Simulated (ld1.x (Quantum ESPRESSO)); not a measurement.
# Tm: an ultrasoft potential and its near relatives

Aim: generate and test one potential in full, then change a few of its settings and see what happens to hardness, ghosts and transferability.

Program: ld1.x (Quantum ESPRESSO) 7.5. Reference atom: BLYP, scalar-relativistic, spherical and spin-unpolarised. All values are calculated.

2 further runs of the same task are left out: 2 that didn't finish.

## Step 1: Settings

Typed settings, in words:

| Property | Result |
| --- | --- |
| element | thulium (Tm, Z = 69) |
| type | ultrasoft |
| frozen core | [Kr] 4d10 |
| valence charge | 23 |
| reference configuration | 4f12 5s2 5p6 5d1 6s2 6p0 |
| partial waves | 5s (bound): rcut 1.60, rcutus 1.75 bohr; 6s (bound): rcut 1.60, rcutus 1.75 bohr; 5p (bound): rcut 2.05, rcutus 2.35 bohr; 6p (bound, empty): rcut 2.05, rcutus 2.35 bohr; 5d (bound): rcut 2.05, rcutus 2.75 bohr; 5d channel at 0.95 Ry: rcut 2.05, rcutus 2.75 bohr; 4f (bound): rcut 1.05, rcutus 1.25 bohr; 4f channel at 1.35 Ry: rcut 1.05, rcutus 1.25 bohr |
| local potential | all-electron potential smoothed inside 1.45 bohr (lloc = -1) |
| core correction | not asked for |
| augmentation charge | built from norm-conserving waves at rcut, not smoothed further |

The nodes and maxima of the atom's own shells, from an earlier all-electron run, set the scale for the radii.

All-electron outer shells of the reference configuration (BLYP, scalar-relativistic, ld1.x):

| shell | level (eV) | outermost node (bohr) | outermost maximum (bohr) |
| --- | --- | --- | --- |
| 4p | -333.52 | 0.26 | 0.49 |
| 4d | -178.67 | 0.24 | 0.50 |
| 5s | -57.43 | 0.59 | 1.08 |
| 5p | -30.16 | 0.63 | 1.24 |
| 4f | -9.31 | – | 0.49 |
| 6s | -4.36 | 1.46 | 3.13 |
| 5d | -1.84 | 0.71 | 1.87 |
| 6p | -1.21 | 1.78 | 4.44 |

## Step 2: Generation of the first potential

Tm.in reads:

```
 &input
   title='Tm', zed=69., rel=1, dft='BLYP', iswitch=3,
   config='[Xe] 4f12 5d1 6s2 6p0',
   nld=4, rlderiv=3.00, eminld=-6.0, emaxld=5.0, deld=0.02
 /
 &inputp
   pseudotype=3, tm=.true., lloc=-1, rcloc=1.45,
   nlcc=.false.,
   file_pseudopw='Tm.UPF', file_wfcaegen='ae.wfc', file_wfcncgen='nc.wfc', file_beta='beta', file_chi='chi', file_wfcusgen='us.wfc'
 /
8
5S  1  0   2.00   0.00  1.60  1.75  0.0
6S  2  0   2.00   0.00  1.60  1.75  0.0
5P  2  1   6.00   0.00  2.05  2.35  0.0
6P  3  1   0.00   0.00  2.05  2.35  0.0
5D  3  2   1.00   0.00  2.05  2.75  0.0
5D  3  2   0.00   0.95  2.05  2.75  0.0
4F  4  3  12.00   0.00  1.05  1.25  0.0
4F  4  3   0.00   1.35  1.05  1.25  0.0
 &test
   configts(1)='4f12 5s2 5p6 5d1 6s2 6p0'
 /
```

Command:

```bash
$ ld1.x < Tm.in > Tm.out
```

What the program wrote to Tm.out (without the banner and most projector matrices):

```text
     Program LD1 v.7.5
     --------------------------- All-electron run ----------------------------

     Tm
     scalar relativistic calculation

     atomic number is 69.00
     dft =BLYP   lsd =0 sic =0 latt =0  beta=0.20 tr2=1.0E-14
     Exchange-correlation= BLYP
                           (   1   3   1   3   0   0   0)
     mesh =1269 r(mesh) = 101.07810 a.u. xmin = -7.00 dx = 0.01250
     1 Ry =  13.60569312 eV, c = 137.03599908

     n l     nl                  e(Ry)          e(Ha)          e(eV)
     1 0     1S 1( 2.00)     -4358.8390     -2179.4195    -59305.0260
     2 0     2S 1( 2.00)      -735.8407      -367.9204    -10011.6230
     2 1     2P 1( 6.00)      -649.7285      -324.8643     -8840.0070
     3 0     3S 1( 2.00)      -165.8139       -82.9069     -2256.0125
     3 1     3P 1( 6.00)      -139.7460       -69.8730     -1901.3413
     4 0     4S 1( 2.00)       -33.0870       -16.5435      -450.1712
     4 1     4P 1( 6.00)       -24.5130       -12.2565      -333.5168
     3 2     3D 1(10.00)      -107.5719       -53.7860     -1463.5908
     5 0     5S 1( 2.00)        -4.2212        -2.1106       -57.4325
     5 1     5P 1( 6.00)        -2.2165        -1.1082       -30.1564
     4 2     4D 1(10.00)       -13.1320        -6.5660      -178.6705
     4 3     4F 1(12.00)        -0.6844        -0.3422        -9.3113
     5 2     5D 1( 1.00)        -0.1353        -0.0676        -1.8404
     6 0     6S 1( 2.00)        -0.3205        -0.1602        -4.3604
     6 1     6P 1( 0.00)        -0.0886        -0.0443        -1.2049

     final scf error:  5.0E-15 reached in  28 iterations

     Etot =  -27136.348856 Ry,  -13568.174428 Ha, -369208.835007 eV

     Ekin =   29501.067529 Ry,   14750.533765 Ha,  401382.471605 eV
     Encl =  -66667.649031 Ry,  -33333.824516 Ha, -907059.573953 eV
     Eh   =   10601.462383 Ry,    5300.731192 Ha,  144240.243841 eV
     Exc  =    -571.229737 Ry,    -285.614868 Ha,   -7771.976500 eV

     normalization and overlap integrals

     s(1S/1S) =  1.000000  <r> =   0.0200  <r2> =    0.0005  r(max) =   0.0126
     s(2S/2S) =  1.000000  <r> =   0.0849  <r2> =    0.0085  r(max) =   0.0718
     s(2P/2P) =  1.000000  <r> =   0.0754  <r2> =    0.0069  r(max) =   0.0588
     s(3S/3S) =  1.000000  <r> =   0.2210  <r2> =    0.0558  r(max) =   0.2026
     s(3P/3P) =  1.000000  <r> =   0.2203  <r2> =    0.0563  r(max) =   0.2001
     s(4S/4S) =  1.000000  <r> =   0.4974  <r2> =    0.2793  r(max) =   0.4623
     s(4P/4P) =  1.000000  <r> =   0.5278  <r2> =    0.3169  r(max) =   0.4860
     s(3D/3D) =  1.000000  <r> =   0.1999  <r2> =    0.0469  r(max) =   0.1638
     s(5S/5S) =  1.000000  <r> =   1.2133  <r2> =    1.6584  r(max) =   1.0815
     s(5P/5P) =  1.000000  <r> =   1.4397  <r2> =    2.3629  r(max) =   1.2410
     s(4D/4D) =  1.000000  <r> =   0.5700  <r2> =    0.3771  r(max) =   0.4983
     s(4F/4F) =  1.000000  <r> =   0.7587  <r2> =    0.7662  r(max) =   0.4921
     s(5D/5D) =  1.000000  <r> =   2.8943  <r2> =   10.7073  r(max) =   1.8746
     s(6S/6S) =  1.000000  <r> =   3.7309  <r2> =   15.9176  r(max) =   3.1296
     s(6P/6P) =  1.000000  <r> =   5.6162  <r2> =   36.9631  r(max) =   4.4411

     ------------------------ End of All-electron run ------------------------

     --------------------- Generating US pseudopotential ---------------------

      Generating local potential from pseudized AE potential:
      Matching radius rcloc =   1.4500

      Local pseudo, rcloc= 1.442 Estimated cut-off energy=    12.02 Ry

      Wfc   5S  rcut= 1.593  Using Troullier-Martins method
      Wfc-us  5S rcutus= 1.761  Estimated cut-off energy=    17.27 Ry

      Wfc   6S  rcut= 1.593  Using Troullier-Martins method
      Wfc-us  6S rcutus= 1.761  Estimated cut-off energy=    33.53 Ry

      Wfc   5P  rcut= 2.046  Using Troullier-Martins method
      Wfc-us  5P rcutus= 2.377  Estimated cut-off energy=    15.19 Ry

      Wfc   6P  rcut= 2.046  Using Troullier-Martins method
      Wfc-us  6P rcutus= 2.377  Estimated cut-off energy=    28.29 Ry

      Wfc   5D  rcut= 2.046  Using Troullier-Martins method
      Wfc-us  5D rcutus= 2.762  Estimated cut-off energy=    14.92 Ry

      Wfc   5D  rcut= 2.046  Using Troullier-Martins method
      Wfc-us  5D rcutus= 2.762  Estimated cut-off energy=    24.59 Ry

      Wfc   4F  rcut= 1.042  Using Troullier-Martins method
      Wfc-us  4F rcutus= 1.241  Estimated cut-off energy=   103.58 Ry

      Wfc   4F  rcut= 1.042  Using Troullier-Martins method
      Wfc-us  4F rcutus= 1.241  Estimated cut-off energy=   166.78 Ry

     ------------------- End of pseudopotential generation -------------------

     [... the all-electron block is printed once more ...]


     Computing logarithmic derivative in   2.99566
     Message from routine run_pseudo:
     Warning: convergence not achieved
     Computing logarithmic derivative in   2.99566
     Computing the partial wave expansion
     R is outside the sphere for l=    0 j= 0.00
     R is outside the sphere for l=    0 j= 0.00
     R is outside the sphere for l=    1 j= 0.00
     R is outside the sphere for l=    1 j= 0.00
     R is outside the sphere for l=    2 j= 0.00
     R is outside the sphere for l=    2 j= 0.00
     R is outside the sphere for l=    3 j= 0.00
     R is outside the sphere for l=    3 j= 0.00

     ---------------------- Testing the pseudopotential ----------------------

     Tm
     scalar relativistic calculation

     atomic number is 69.00   valence charge is 23.00
     dft =BLYP   lsd =0 sic =0 latt =0  beta=0.20 tr2=1.0E-14
     mesh =1269 r(mesh) = 101.07810 xmin = -7.00 dx = 0.01250

     n l     nl             e AE (Ry)        e PS (Ry)    De AE-PS (Ry)
     4 3     4F   1(12.00)       -0.68437       -0.78111        0.09674  !
     1 0     5S   1( 2.00)       -4.22121       -4.30020        0.07899  !
     2 1     5P   1( 6.00)       -2.21646       -2.29275        0.07629  !
     3 2     5D   1( 1.00)       -0.13527       -0.19164        0.05637  !
     2 0     6S   1( 2.00)       -0.32048       -0.27482       -0.04566  !
     3 1     6P   1( 0.00)       -0.08856       -0.08553       -0.00303

     eps = 2.1E-12  iter =201

     Etot =  -27136.348856 Ry,  -13568.174428 Ha, -369208.835007 eV
     Etotps =  -427.652215 Ry,    -213.826107 Ha,   -5818.504794 eV

     Ekin =     104.969302 Ry,      52.484651 Ha,    1428.180108 eV
     Encl =   -1020.641347 Ry,    -510.320674 Ha,  -13886.532959 eV
     Ehrt =     406.859913 Ry,     203.429957 Ha,    5535.611124 eV
     Ecxc =     -39.270456 Ry,     -19.635228 Ha,    -534.301779 eV
     Epseu=     120.430374 Ry,      60.215187 Ha,    1638.538712 eV

     ---------------------- End of pseudopotential test ----------------------
```

Run time: 7.3 s. Hardware: 1 thread, shared host. (Generation and the later configuration tests together.)

Partial waves on a coarse radial grid (AE all-electron, PS pseudo):

| r (bohr) | 6p AE | 6p PS |
| --- | --- | --- |
| 0.138 | -0.0642 | -0.0207 |
| 0.275 | 0.0266 | -0.0782 |
| 0.413 | 0.1046 | -0.1614 |
| 0.550 | 0.0502 | -0.2526 |
| 0.688 | -0.0465 | -0.3353 |
| 0.825 | -0.1257 | -0.3928 |
| 0.963 | -0.1710 | -0.4159 |
| 1.100 | -0.1832 | -0.4012 |
| 1.238 | -0.1699 | -0.3525 |
| 1.375 | -0.1391 | -0.2798 |
| 1.513 | -0.0969 | -0.1939 |
| 1.650 | -0.0490 | -0.1072 |
| 1.788 | 0.0018 | -0.0270 |
| 1.925 | 0.0521 | 0.0413 |
| 2.062 | 0.1009 | 0.0984 |
| 2.200 | 0.1474 | 0.1472 |
| 2.338 | 0.1907 | 0.1907 |
| 2.475 | 0.2301 | 0.2301 |
| 2.613 | 0.2661 | 0.2661 |
| 2.750 | 0.2982 | 0.2982 |
| 2.888 | 0.3270 | 0.3270 |
| 3.025 | 0.3521 | 0.3521 |
| 3.162 | 0.3740 | 0.3740 |
| 3.300 | 0.3929 | 0.3929 |
| 3.438 | 0.4090 | 0.4090 |
| 3.575 | 0.4222 | 0.4222 |

## Step 3: Testing the new file in other configurations

Tm.test.in reads:

```
 &input
   title='Tm', zed=69., rel=1, dft='BLYP', iswitch=2,
   config='[Xe] 4f12 5d1 6s2 6p0'
 /
 &test
   file_pseudo='Tm.UPF', nconf=8,
   configts(1)='4f12 5s2 5p6 5d1 6s2 6p0',
   configts(2)='4f13 5s2 5p6 5d0 6s2 6p0',
   configts(3)='4f13 5s2 5p6 5d0 6s1 6p0',
   configts(4)='4f13 5s2 5p6 5d0 6s0 6p0',
   configts(5)='4f13 5s2 5p6 5d1 6s1 6p0',
   configts(6)='4f13 5s2 5p6 5d0 6s1 6p1',
   configts(7)='4f13 5s2 5p6 5d0.5 6s1.5 6p0',
   configts(8)='4f12 5s2 5p6 5d0 6s0 6p0'
 /
```

Command:

```bash
$ ld1.x < Tm.test.in > Tm.test.out
```

Tm.test.out, the pseudopotential blocks, each with the warnings that came before it:

```text
     Warning: convergence not achieved
     ---------------------- Testing the pseudopotential ----------------------

     Tm
     scalar relativistic calculation

     atomic number is 69.00   valence charge is 23.00
     dft =BLYP   lsd =0 sic =0 latt =0  beta=0.20 tr2=1.0E-14
     mesh =1269 r(mesh) = 101.07810 xmin = -7.00 dx = 0.01250

     n l     nl             e AE (Ry)        e PS (Ry)    De AE-PS (Ry)
     4 3     4F   1(12.00)       -0.68437       -0.78111        0.09674  !
     1 0     5S   1( 2.00)       -4.22121       -4.30020        0.07899  !
     2 1     5P   1( 6.00)       -2.21646       -2.29275        0.07629  !
     3 2     5D   1( 1.00)       -0.13527       -0.19164        0.05637  !
     2 0     6S   1( 2.00)       -0.32048       -0.27482       -0.04566  !
     3 1     6P   1( 0.00)       -0.08856       -0.08553       -0.00303

     eps = 2.4E-13  iter =201

     Etot =  -27136.348855 Ry,  -13568.174428 Ha, -369208.835006 eV
     Etotps =  -427.652215 Ry,    -213.826107 Ha,   -5818.504796 eV

     Ekin =     104.969302 Ry,      52.484651 Ha,    1428.180106 eV
     Encl =   -1020.641347 Ry,    -510.320674 Ha,  -13886.532960 eV
     Ehrt =     406.859913 Ry,     203.429957 Ha,    5535.611125 eV
     Ecxc =     -39.270456 Ry,     -19.635228 Ha,    -534.301779 eV
     Epseu=     120.430374 Ry,      60.215187 Ha,    1638.538713 eV

     ---------------------- End of pseudopotential test ----------------------
```

7 tests gave no usable energy difference (4f13 5s2 5p6 5d0 6s2 6p0; 4f13 5s2 5p6 5d0 6s1 6p0; 4f13 5s2 5p6 5d0 6s0 6p0; 4f13 5s2 5p6 5d1 6s1 6p0; others); the test run stopped with "negative rho".

## Step 4: Logarithmic derivatives

Taken from the files of the generation run. The phase is arctan(r·u′/u) with u = r·R, unwrapped, with energies in Ry. A pole is an energy at which the radial function vanishes at the test radius. The pseudo phase is shifted by a multiple of π to meet the all-electron one at the reference energy. Levels narrower than the energy grid can be missing from the poles. Left out: p, where the overlap operator is not positive , so their phases aren't trusted. The last column is the largest difference on the grid between −1 and +1 Ry.

```tsv
channel	radius (bohr)	reference (Ry)	poles AE	poles PS	window around the reference with phases within 0.05 rad (Ry)	largest difference near zero (rad)
s	3.00	-0.32	-4.20, 1.79	-4.28, -2.27, 2.45	not even at the reference energy	0.770
d	3.00	-0.14	0.48	0.41, 3.35	not even at the reference energy	0.382
f	3.00	-0.68	-0.67, 3.27	-0.77, 1.12, 3.71	not even at the reference energy	0.394
```

Phases (rad) along the scan:

| E (Ry) | s AE | s PS | f AE | f PS |
| --- | --- | --- | --- | --- |
| -6.00 | 1.422 | 4.562 | 1.442 | 1.441 |
| -5.48 | 1.412 | 4.553 | 1.436 | 1.436 |
| -4.96 | 1.399 | 4.539 | 1.430 | 1.429 |
| -4.44 | 1.366 | 4.487 | 1.423 | 1.423 |
| -3.92 | -1.740 | 1.396 | 1.415 | 1.414 |
| -3.40 | -1.769 | 1.367 | 1.406 | 1.405 |
| -2.88 | -1.796 | 1.332 | 1.394 | 1.393 |
| -2.36 | -1.831 | 1.031 | 1.380 | 1.378 |
| -1.84 | -1.885 | -1.835 | 1.361 | 1.359 |
| -1.32 | -1.982 | -1.922 | 1.334 | 1.331 |
| -0.80 | -2.213 | -2.073 | 1.261 | 0.868 |
| -0.28 | -3.062 | -2.489 | -1.866 | -1.874 |
| 0.24 | -4.197 | -3.679 | -1.957 | -1.966 |
| 0.76 | -4.517 | -4.338 | -2.145 | -2.168 |
| 1.28 | -4.642 | -4.543 | -2.773 | -5.691 |
| 1.80 | -4.714 | -4.640 | -4.054 | -7.042 |
| 2.32 | -4.767 | -4.700 | -4.484 | -7.555 |
| 2.84 | -4.818 | -4.746 | -4.638 | -7.725 |
| 3.36 | -4.877 | -4.789 | -4.726 | -7.813 |
| 3.88 | -4.965 | -4.835 | -4.798 | -7.872 |
| 4.40 | -5.145 | -4.896 | -4.882 | -7.922 |
| 4.92 | -5.753 | -4.997 | -5.029 | -7.974 |

## Step 5: Cutoff and ghost test in a Bessel basis

A separate test, outside the generator: the pseudo-atom's Hamiltonian at the reference potential is diagonalised in spherical Bessel functions j_l(qr) that vanish at 20 bohr, with q² up to the cutoff.

Even at 400 Ry an occupied level stays 1227 mRy from its reference, so no cutoffs are read; the levels have long settled, so the basis size isn't the cause: the level found isn't the valence state, or the test fails for this file. The overlap operator is not positive in p (lowest eigenvalue -0.333), so the test is not defined there. The ghost test is not conclusive.

[end of part 1 of 2]
